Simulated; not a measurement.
# GeS3: one candidate structure, part 2 of 3

Where does GeS3 go from the start given, AlF3 type (R-3c, No. 167)?

DFT PBE, scalar-relativistic, plane waves, PAW.

## (4) A loose first relaxation

Contents of input.yaml:

```yaml
crystal:
  lattice:
    - [3.0687444366, 1.7717404265, 4.6349439557]
    - [-3.0687444366, 1.7717404265, 4.6349439557]
    - [0.0, -3.5434808531, 4.6349439557]
  atoms:
    - { symbol: Ge, position: [0.5, 0.5, 0.5] }
    - { symbol: Ge, position: [0.0, 0.0, 0.0] }
    - { symbol: S, position: [0.0533527375, 0.4466472625, 0.75] }
    - { symbol: S, position: [0.75, 0.0533527375, 0.4466472625] }
    - { symbol: S, position: [0.4466472625, 0.75, 0.0533527375] }
    - { symbol: S, position: [0.9466472625, 0.5533527375, 0.25] }
    - { symbol: S, position: [0.25, 0.9466472625, 0.5533527375] }
    - { symbol: S, position: [0.5533527375, 0.25, 0.9466472625] }
basis:
  ecutwfc: 420
kpoints:
  mp_grid: { grid: [6, 6, 6] }
hamiltonian:
  xc: pbe
scf:
  occupations: { method: gaussian, width: 0.1 }
  lower_state_search: "off"
output:
  forces: true
  stress: true
  eigenvalues: true
relax:
  adjacent_minimum: "off"
  f_tol: 0.04
  max_steps: 70
  cell: { stress_tol: 0.4 }
```

On the command line:

```
$ dft run input.yaml --threads 1 --pin off --max-ram 2560MiB --backend cpu --events-out ev --progress --plain --runs-dir out
```

What it wrote:

```text
Warning: RAYON_NUM_THREADS=1 ignored (pool sized by the plan → 1); use --threads N
Engine: dft, x86_64-unknown-linux-gnu
Pseudopotentials: kind: paw
Pseudopotential: Ge, paw, valence charge 14, recommended cutoff 420 eV (normal), Ge.paw
Pseudopotential: S, paw, valence charge 6, recommended cutoff 420 eV (normal), S.paw
Functional definition: PBE
  parameter kappa = 0.804
  parameter beta = 0.06672455060314922
  exchange = pbe_x(kappa = kappa, mu = beta*pi^2/3)
  correlation = pbe_c(beta = beta)
Crystal: 8 atoms, lattice volume = 151.202 Å³
Basis set: ecut = 420 eV, 2967 PW (Γ), exchange–correlation on 80×80×80 points (8 copies of the dense FFT grid, shifted against one another)
Bands: 40, of which v1, the nominal top of the filled ones, is band 32 counted from 1 (31 counted from 0)
Symmetry: 12 space group operations
Space group: R-3c (ITA 167), of the structure as read, at distance tolerance 5.3e-5 Å
k-points: 32 of 216
Non-local potential: Ge, projectors of the file, l = 0: 2, l = 1: 2, l = 2: 3, l = 3: 1
Non-local potential: S, projectors of the file, l = 0: 2, l = 1: 2, l = 2: 2
PAW form: soft (Blöchl's): semilocal exchange-correlation on the pseudo side does not see the compensation charge
PAW one-centre angular grid: Ge, 590 points (default); XC on 64 Gauss nodes
PAW one-centre angular grid: S, 110 points (default); XC on 64 Gauss nodes
Initial density: superposition of atomic densities (neutral atoms: chi_scale 0, normalization atom), corrected by the library's trained network
Initial wavefunctions: pseudopotential atomic-orbital guess
Functional: x = pbe(κ = 0.804, μ = 0.2195149727645171), c = pbe(β = 0.06672455060314922)
SCF iter   1: F=—  HF=-13999.653944 eV  |F-HF|=—  |Δ(HF+E_count)|=         —  Δρ=1.75e-3  dr2=2.34e-3  ethr=1.77e-3  ⟨swp⟩=6.3  Hψ=5251  notcnv=0
preconditioner: auto → Kerker (q_TF=auto, 2.364 Å⁻¹)  [metal: Δε(μ)=0.023 eV  Ē_g=8.748 eV  σ=0.100 eV  W_gap=0.13  n_scr=26 (ndim 8)  ℏωp=20.0 eV  f_vac=0.000  D(μ)=3.90/eV (n_scr^D=26)]
SCF iter   2: F=—  HF=-13999.653085 eV  |F-HF|=—  |Δ(HF+E_count)|=   8.59e-4  Δρ=1.03e-3  dr2=9.03e-4  ethr=3.65e-6  ⟨swp⟩=2.3  Hψ=2380  notcnv=0
SCF iter   3: F=—  HF=-13999.653930 eV  |F-HF|=—  |Δ(HF+E_count)|=   8.45e-4  Δρ=2.26e-4  dr2=6.04e-5  ethr=1.41e-6  ⟨swp⟩=2.1  Hψ=1996  notcnv=0
SCF iter   4: F=—  HF=-13999.653797 eV  |F-HF|=—  |Δ(HF+E_count)|=   1.32e-4  Δρ=1.01e-4  dr2=1.54e-5  ethr=9.44e-8  ⟨swp⟩=2.0  Hψ=2205  notcnv=0
SCF iter   5: F=—  HF=-13999.653806 eV  |F-HF|=—  |Δ(HF+E_count)|=   8.66e-6  Δρ=5.08e-5  dr2=4.39e-6  ethr=2.40e-8  ⟨swp⟩=2.1  Hψ=2011  notcnv=0
SCF iter   6: F=—  HF=-13999.653810 eV  |F-HF|=—  |Δ(HF+E_count)|=   4.12e-6  Δρ=1.30e-5  dr2=2.77e-7  ethr=6.86e-9  ⟨swp⟩=2.0  Hψ=2049  notcnv=0
SCF iter   7: F=-13999.653810 eV  HF=-13999.653810 eV  |F-HF|=2.76e-9  |Δ(HF+E_count)|=   1.17e-7  Δρ=2.06e-6  dr2=8.55e-9  ethr=1.56e-10  ⟨swp⟩=8.1  Hψ=5196  notcnv=0
SCF 1 converged in 7 iterations: F = -13999.653810 eV  dr2 = 8.55e-9
relax step   1: F+E_penalty+E_count = -13999.65381035 eV  Δ(F+E_penalty+E_count) = +0.000e0 eV  max|allowed force component| = 6.424e-2 eV/Å  Δτ_max = 0.0000 Å  P = -0.403 GPa  Ω = 151.202 Å³  (7 SCF iters, dr2 threshold 1.00e-7 eV, accepted)
Crystal: 8 atoms, lattice volume = 147.933 Å³
Basis set: ecut = 420 eV, 2913 PW (Γ), exchange–correlation on 80×80×80 points (8 copies of the dense FFT grid, shifted against one another)
Initial density: handed on by an earlier stage of this run
Initial wavefunctions: those handed on with the density
iter 1 solved again at ethr=1.06e-5 eV; its pass at ethr=3.10e-3 eV (dr2=6.80e-3 eV) is discarded
SCF iter   1: F=—  HF=-13999.658419 eV  |F-HF|=—  |Δ(HF+E_count)|=         —  Δρ=2.47e-3  dr2=6.96e-3  ethr=1.06e-5  ⟨swp⟩=1.0  Hψ=6135  notcnv=0
preconditioner: auto → Kerker (q_TF=auto, 2.373 Å⁻¹)  [metal: Δε(μ)=0.008 eV  Ē_g=8.806 eV  σ=0.100 eV  W_gap=0.05  n_scr=26 (ndim 8)  ℏωp=20.3 eV  f_vac=0.000  D(μ)=3.83/eV (n_scr^D=20)]
SCF iter   2: F=—  HF=-13999.657207 eV  |F-HF|=—  |Δ(HF+E_count)|=   1.21e-3  Δρ=1.40e-3  dr2=2.30e-3  ethr=1.06e-5  ⟨swp⟩=1.0  Hψ=1280  notcnv=0
SCF iter   3: F=—  HF=-13999.656712 eV  |F-HF|=—  |Δ(HF+E_count)|=   4.94e-4  Δρ=2.12e-4  dr2=8.06e-5  ethr=3.59e-6  ⟨swp⟩=2.3  Hψ=1943  notcnv=0
SCF iter   4: F=—  HF=-13999.656557 eV  |F-HF|=—  |Δ(HF+E_count)|=   1.55e-4  Δρ=1.13e-4  dr2=2.09e-5  ethr=1.26e-7  ⟨swp⟩=2.0  Hψ=1925  notcnv=0
SCF iter   5: F=—  HF=-13999.656562 eV  |F-HF|=—  |Δ(HF+E_count)|=   5.31e-6  Δρ=2.65e-5  dr2=1.61e-6  ethr=3.27e-8  ⟨swp⟩=3.0  Hψ=2490  notcnv=0
SCF iter   6: F=-13999.656563 eV  HF=-13999.656563 eV  |F-HF|=6.47e-8  |Δ(HF+E_count)|=   9.10e-7  Δρ=6.13e-6  dr2=7.13e-8  ethr=7.63e-10  ⟨swp⟩=5.2  Hψ=5103  notcnv=0
SCF 2 converged in 6 iterations: F = -13999.656563 eV  dr2 = 7.13e-8
relax step   2: F+E_penalty+E_count = -13999.65656326 eV  Δ(F+E_penalty+E_count) = -2.753e-3 eV  max|allowed force component| = 4.203e-2 eV/Å  Δτ_max = 0.0378 Å  P = +0.468 GPa  Ω = 147.933 Å³  energy of the carried Pulay correction = +3.354e-4 eV  (6 SCF iters, dr2 threshold 4.89e-7 eV, accepted)
Crystal: 8 atoms, lattice volume = 149.472 Å³
Basis set: ecut = 420 eV, 2937 PW (Γ), exchange–correlation on 80×80×80 points (8 copies of the dense FFT grid, shifted against one another)
iter 1 solved again at ethr=2.41e-6 eV; its pass at ethr=3.10e-3 eV (dr2=1.54e-3 eV) is discarded
SCF iter   1: F=—  HF=-13999.661234 eV  |F-HF|=—  |Δ(HF+E_count)|=         —  Δρ=1.12e-3  dr2=1.48e-3  ethr=2.41e-6  ⟨swp⟩=2.0  Hψ=5917  notcnv=0
preconditioner: auto → Kerker (q_TF=auto, 2.369 Å⁻¹)  [metal: Δε(μ)=0.039 eV  Ē_g=8.783 eV  σ=0.100 eV  W_gap=0.21  n_scr=26 (ndim 8)  ℏωp=20.1 eV  f_vac=0.000  D(μ)=3.86/eV (n_scr^D=20)]
SCF iter   2: F=—  HF=-13999.660973 eV  |F-HF|=—  |Δ(HF+E_count)|=   2.61e-4  Δρ=6.23e-4  dr2=4.75e-4  ethr=2.31e-6  ⟨swp⟩=1.0  Hψ=1280  notcnv=0
SCF iter   3: F=—  HF=-13999.660696 eV  |F-HF|=—  |Δ(HF+E_count)|=   2.77e-4  Δρ=1.11e-4  dr2=2.56e-5  ethr=7.43e-7  ⟨swp⟩=3.0  Hψ=2352  notcnv=0
SCF iter   4: F=—  HF=-13999.660686 eV  |F-HF|=—  |Δ(HF+E_count)|=   9.46e-6  Δρ=5.41e-5  dr2=5.70e-6  ethr=4.00e-8  ⟨swp⟩=2.1  Hψ=1972  notcnv=0
iter 5 did not close the SCF: its close was put off for the readings that it lacked (scf_convergence_deferred on its scf_iter line)
SCF iter   5: F=-13999.660688 eV  HF=-13999.660688 eV  |F-HF|=1.82e-7  |Δ(HF+E_count)|=   1.36e-6  Δρ=1.52e-5  dr2=3.48e-7  ethr=8.90e-9  ⟨swp⟩=2.5  Hψ=2057  notcnv=0
SCF iter   6: F=-13999.660688 eV  HF=-13999.660688 eV  |F-HF|=1.89e-8  |Δ(HF+E_count)|=   2.12e-7  Δρ=3.45e-6  dr2=2.11e-8  ethr=5.43e-10  ⟨swp⟩=2.1  Hψ=4227  notcnv=0
SCF 3 converged in 6 iterations: F = -13999.660688 eV  dr2 = 2.11e-8
relax step   3: F+E_penalty+E_count = -13999.66068806 eV  Δ(F+E_penalty+E_count) = -4.125e-3 eV  max|allowed force component| = 4.848e-3 eV/Å  Δτ_max = 0.0168 Å  P = +0.008 GPa  Ω = 149.472 Å³  energy of the carried Pulay correction = +1.766e-4 eV  (6 SCF iters, dr2 threshold 7.23e-7 eV, accepted)
Initial wavefunctions: pseudopotential atomic-orbital guess (no wavefunctions were taken with the density)
iter 1 solved again at ethr=1.63e-7 eV; its pass at ethr=3.10e-3 eV (dr2=1.04e-4 eV) is discarded
SCF iter   1: F=—  HF=-13999.660688 eV  |F-HF|=—  |Δ(HF+E_count)|=         —  Δρ=6.03e-6  dr2=2.80e-8  ethr=1.63e-7  ⟨swp⟩=3.1  Hψ=8397  notcnv=0
eigensolver tolerance schedule: the retry pair's looser diagonalisation over-reported the residual by 3731.23 of it (diagonalisation noise at 0.24 of the residual, at the tolerance the schedule requests for it); recorded, not acted on — ethr = c·dr2/N_el stays at c = 1.0e-1
preconditioner: auto → Kerker (q_TF=auto, 2.369 Å⁻¹)  [metal: Δε(μ)=0.040 eV  Ē_g=8.782 eV  σ=0.100 eV  W_gap=0.21  n_scr=26 (ndim 8)  ℏωp=20.1 eV  f_vac=0.000  D(μ)=3.86/eV (n_scr^D=20)]
SCF iter   2: F=—  HF=-13999.660513 eV  |F-HF|=—  |Δ(HF+E_count)|=   1.75e-4  Δρ=4.85e-6  dr2=2.46e-8  ethr=4.37e-11  ⟨swp⟩=2.4  Hψ=2392  notcnv=0
SCF iter   3: F=—  HF=-13999.660513 eV  |F-HF|=—  |Δ(HF+E_count)|=   1.74e-8  Δρ=2.09e-6  dr2=6.86e-9  ethr=3.84e-11  ⟨swp⟩=2.0  Hψ=2178  notcnv=0
iter 4 did not close the SCF: its close was put off for the readings that it lacked (scf_convergence_deferred on its scf_iter line)
SCF iter   4: F=-13999.660513 eV  HF=-13999.660513 eV  |F-HF|=5.18e-10  |Δ(HF+E_count)|=   4.26e-9  Δρ=5.72e-7  dr2=8.77e-10  ethr=1.07e-11  ⟨swp⟩=2.9  Hψ=2613  notcnv=0
iter 5 did not close the SCF: its close was put off for the readings that it lacked (scf_convergence_deferred on its scf_iter line)
SCF iter   5: F=-13999.660513 eV  HF=-13999.660513 eV  |F-HF|=1.27e-11  |Δ(HF+E_count)|=  7.02e-10  Δρ=1.86e-7  dr2=4.55e-11  ethr=1.37e-12  ⟨swp⟩=2.0  Hψ=2299  notcnv=0
SCF iter   6: F=-13999.660513 eV  HF=-13999.660513 eV  |F-HF|=3.64e-12  |Δ(HF+E_count)|=  2.55e-11  Δρ=3.84e-8  dr2=2.82e-12  ethr=1.00e-12  ⟨swp⟩=1.8  Hψ=2836  notcnv=0
SCF 4 converged in 6 iterations: F = -13999.660513 eV  dr2 = 2.82e-12
relax step   4: F+E_penalty+E_count = -13999.66051311 eV  Δ(F+E_penalty+E_count) = +1.749e-4 eV  max|allowed force component| = 4.871e-3 eV/Å  Δτ_max = 0.0000 Å  P = +0.008 GPa  Ω = 149.472 Å³  stress off target by 8.62e-3 GPa  SCF on the basis re-selected at this cell (its energy is not comparable with the rows above)  (6 SCF iters)
basis re-selected at this cell: Δ(F+E_penalty+E_count) = +1.749e-4 eV, ΔP = +0.000 GPa vs the last step (what re-selecting the basis moved, of the pressure what is left beyond the Pulay correction that the steps carried, after the strain that the cell walked since its last selection, with what the two solves' SCF thresholds leave and, on support functions, any second-order correction that the steps lacked; it is no measure of the basis error at this ecutwfc). This SCF's stress stands 8.62e-3 GPa from its target on what of the cell is left free (relax.cell.stress_tol is 4.00e-1 GPa) and its largest allowed force component is 4.87e-3 eV/Å (relax.f_tol is 4.00e-2 eV/Å): within both
SCF converged after 6 iterations
Free energy (F): -13999.660513 eV
Harris-Foulkes:  -13999.660513 eV  (|F-HF|=3.64e-12)
Internal energy: -13999.641189 eV  (E = F + TS)
E sigma→0 (E₀):  -13999.650851 eV
Entropy (-TS):   -0.019325 eV (-2.416 meV/atom)
Fermi energy:    7.531226 eV
--- Per-component energies (eV) ---
  E_band       = -276.630928
  E_kinetic    = 850.776828
  E_local      = -5829.041877  (includes V_loc(G=0)·N_el)
  E_nonlocal   = 1013.843472
  E_hartree    = 2496.344533
  E_xc         = -726.860332
  E_vxc        = -645.089452  (∫ρ·V_xc dr)
  E_paw        = -7643.907181  (= ΣΔE_a)
  E_vpaw       = -659.809640  (= ΣTr[D̂ρ^β])
  E_aug_tail   = 0.000693  (compensation charges beyond the density's cutoff)
  E_ewald      = -4160.797323
  E_smearing   = -0.019325  (= −TS)
  E_closure    = -0.000000  (closes the sum)
  Σ components = -13999.660513   (vs F -13999.660513, Δ=0.00e0)
--- Forces (eV/Å), atoms counted from 1 ---
  atom   1  Ge    -0.00000000     0.00000000    -0.00000000
  atom   2  Ge     0.00000000     0.00000000     0.00000000
  atom   3  S     -0.00487135     0.00000000    -0.00000000
  atom   4  S      0.00243568    -0.00421872    -0.00000000
  atom   5  S      0.00243568     0.00421872     0.00000000
  atom   6  S      0.00487135    -0.00000000     0.00000000
  atom   7  S     -0.00243568     0.00421872     0.00000000
  atom   8  S     -0.00243568    -0.00421872    -0.00000000
  max |Σ_I F_I| component: 2.82e-17 eV/Å
--- Stress (GPa, compression-positive) ---
        0.008625      -0.000000      -0.000000
       -0.000000       0.008625       0.000000
       -0.000000       0.000000       0.006274
  P = ⅓ Tr σ = 0.0078 GPa (0.078 kbar)
--- Band table (eV; the first three rows and the last of 32) ---
  k-point 0: bands = ["-17.3760", "-17.3760", "-17.3648", "-17.3648", "-17.3459", "-17.3442", "-17.3353", "-17.3353", "-17.3314", "-17.3314", "-7.6801", "-4.6966", "-4.6966", "-4.5366", "-4.5366", "-4.0153", "-2.1349", "1.1380", "1.4474", "1.4474", "2.7185", "2.8638", "3.1942", "3.1942", "3.5775", "5.9944", "5.9944", "6.6079", "6.6079", "7.3619", "7.3619", "8.1810", "8.1810", "8.4272", "9.0810", "10.3678", "10.8395", "12.4509", "12.4509", "13.6777"]
  k-point 1: bands = ["-17.3752", "-17.3752", "-17.3655", "-17.3655", "-17.3458", "-17.3443", "-17.3350", "-17.3350", "-17.3317", "-17.3317", "-7.5527", "-5.1019", "-4.8006", "-4.5490", "-4.4040", "-4.0424", "-1.8627", "0.4994", "1.6001", "2.2494", "2.7665", "2.8345", "3.1207", "3.7377", "4.2773", "5.1466", "5.3721", "6.6017", "6.7451", "6.8532", "7.2505", "8.1476", "8.1630", "8.8715", "9.0300", "10.3224", "10.8702", "12.1728", "12.6081", "13.3788"]
  k-point 2: bands = ["-17.3731", "-17.3730", "-17.3675", "-17.3674", "-17.3454", "-17.3446", "-17.3344", "-17.3344", "-17.3324", "-17.3324", "-7.1787", "-5.8428", "-4.8718", "-4.6982", "-4.2522", "-4.0918", "-1.2821", "-0.1026", "1.8643", "2.4432", "3.3415", "3.5285", "3.6383", "4.0398", "4.6224", "4.9306", "5.0249", "5.8842", "6.3767", "6.5157", "7.0415", "7.6418", "8.0236", "8.4054", "9.3463", "9.6541", "11.6075", "12.0603", "12.7727", "12.8777"]
  k-point 31: bands = ["-17.3701", "-17.3701", "-17.3701", "-17.3701", "-17.3451", "-17.3451", "-17.3334", "-17.3334", "-17.3334", "-17.3334", "-6.4025", "-6.4025", "-4.6966", "-4.6966", "-4.6966", "-4.6966", "-0.6693", "-0.6693", "2.9394", "2.9394", "2.9394", "2.9394", "4.4446", "4.4446", "5.7108", "5.7108", "6.0652", "6.0652", "6.0652", "6.0652", "7.0372", "7.0372", "7.0372", "7.0372", "8.5350", "8.5350", "12.3092", "12.3092", "12.6289", "12.6289"]
--- Relaxed structure (3 steps of the walk, 3 accepted, 1 SCFs on fresh bases) ---
  F+E_penalty+E_count = -13999.66051311 eV   max|allowed force component| = 4.871e-3 eV/Å   (the final SCF, on the basis selected at the relaxed cell)
  cell:  # Å, volume = 149.4720 Å³
    - [3.054149361795494, 1.763313956161318, 4.625818813066938]
    - [-3.054149361795494, 1.763313956161318, 4.625818813066938]
    - [-2.799852463281564e-33, -3.5266279123725384, 4.625818813047917]
  atoms:
    - { symbol: Ge, position: [0.5000000000000001, 0.5000000000000001, 0.49999999999999994] }
    - { symbol: Ge, position: [2.025161125917876e-19, -8.012773602803807e-20, -1.2238837656425447e-19] }
    - { symbol: S, position: [0.0499256123779383, 0.45007438762206164, 0.7499999999999999] }
    - { symbol: S, position: [0.7500000000000001, 0.049925612377938355, 0.4500743876220616] }
    - { symbol: S, position: [0.45007438762206164, 0.75, 0.049925612377938355] }
    - { symbol: S, position: [0.9500743876220616, 0.5499256123779382, 0.2499999999999999] }
    - { symbol: S, position: [0.25, 0.9500743876220618, 0.5499256123779384] }
    - { symbol: S, position: [0.5499256123779384, 0.24999999999999994, 0.9500743876220615] }
```

It took 31 s on 1 thread of Intel Xeon 6975P-C (Granite Rapids), shared host; peak memory 0.5 GiB.

Relaxation path:

```
step  energy from step 1 (eV/cell)  largest force component (eV/Å)  pressure (GPa)  volume (Å³)
   1                        0.0000                          0.0642           -0.40       151.20
   2                       -0.0028                          0.0420            0.47       147.93
   3                       -0.0069                          0.0048            0.01       149.47
   4                       -0.0067                          0.0049            0.01       149.47
```

Step 1 is the start. Step 4 repeats the geometry before it on a plane-wave basis chosen anew for that cell, so its energy need not be comparable with the rows above.

Lengths and angles in the start's conventional setting:

|  | before | after | change |
| --- | --- | --- | --- |
| a (Å) | 6.137 | 6.108 | -0.5 % |
| b (Å) | 6.137 | 6.108 | -0.5 % |
| c (Å) | 13.905 | 13.877 | -0.2 % |
| volume (Å³/atom) | 18.90 | 18.68 | -1.1 % |
| shortest distance (Å) | 2.437 | 2.437 | 0.0 % |
| space group (0.01 Å) | R-3c | R-3c | same |

Forces and stress were held to the start's 12 operations: a distortion of lower symmetry was not tested.

[end of part 2 of 3]
